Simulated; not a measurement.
# InSb: the cost of one run

Method: DFT PBE+D3(BJ), scalar-relativistic, plane waves, PAW.

27 further runs of the same task are left out: 27 set aside as unsound or not needed.

## (1) The system as given

The structure is hexagonal, space group P-6m2 (No. 187). The conventional cell has a = 4.803 Å, b = 4.803 Å, c = 28.000 Å, α = 90.00°, β = 90.00°, γ = 120.00°. Around In (site symmetry -6m2) lie 3 Sb at 2.77 Å. Sb (site symmetry -6m2) has 3 In at 2.77 Å as nearest neighbours.

As a file:

```cif
data_structure
_symmetry_space_group_name_H-M 'P 1'
_symmetry_Int_Tables_number 1
_cell_length_a 4.8030
_cell_length_b 4.8030
_cell_length_c 28.0000
_cell_angle_alpha 90.000
_cell_angle_beta 90.000
_cell_angle_gamma 120.000
_cell_volume 559.39
loop_
_atom_site_label
_atom_site_type_symbol
_atom_site_fract_x
_atom_site_fract_y
_atom_site_fract_z
_atom_site_occupancy
In1 In 0.33333 0.66667 0.50000 1
Sb1 Sb 0.66667 0.33333 0.50000 1
```

This is the geometry of the first run shown, built on a cell relaxed beforehand with the same method.

## (2) The scan

Atoms count from 1 in the order of the input.

The lattice constant and the buckling of a sheet are varied, nothing relaxed.

The axes are (1) lattice constant a of the sheet (both vectors scaled alike): 8 values from 4.355 to 4.878 Å; (2) buckling: height of In1 above Sb2: 8 values from 0.000 to 1.162 Å.

Nothing else is relaxed. Points are written as (first, second).

## (3) Grid point (4.803 Å, 0.000 Å)

The sheet is isolated along c: the input cuts the Coulomb interaction between periodic copies.

File input.yaml:

```yaml
crystal:
  lattice:
    - [4.803, 0.0, 0.0]
    - [-2.4015, 4.1595200144, 0.0]
    - [0.0, 0.0, 28.0]
  atoms:
    - { symbol: In, position: [0.3333333333, 0.6666666667, 0.5] }
    - { symbol: Sb, position: [0.6666666667, 0.3333333333, 0.5] }
  periodic: [true, true, false]
basis:
  ecutwfc: 420
kpoints:
  mp_grid: { grid: [9, 9, 1] }
hamiltonian:
  xc: pbe
  pseudopotentials: { kind: paw, paw: { folder: soft_1 } }
  dispersion: d3bj
scf:
  occupations: { method: gaussian, width: 0.02 }
output:
  forces: true
  stress: true
  eigenvalues: true
```

Launch:

```console
> dft run input.yaml --threads 1 --pin off --max-ram 3072MiB --backend cpu --events-out ev --progress --plain --runs-dir out
```

**Question.** How long does this run take on 1 thread of Intel Xeon Platinum 8488C (Sapphire Rapids), shared host, and how much memory does it need?

About 14 s, with a peak of 0.64 GiB.
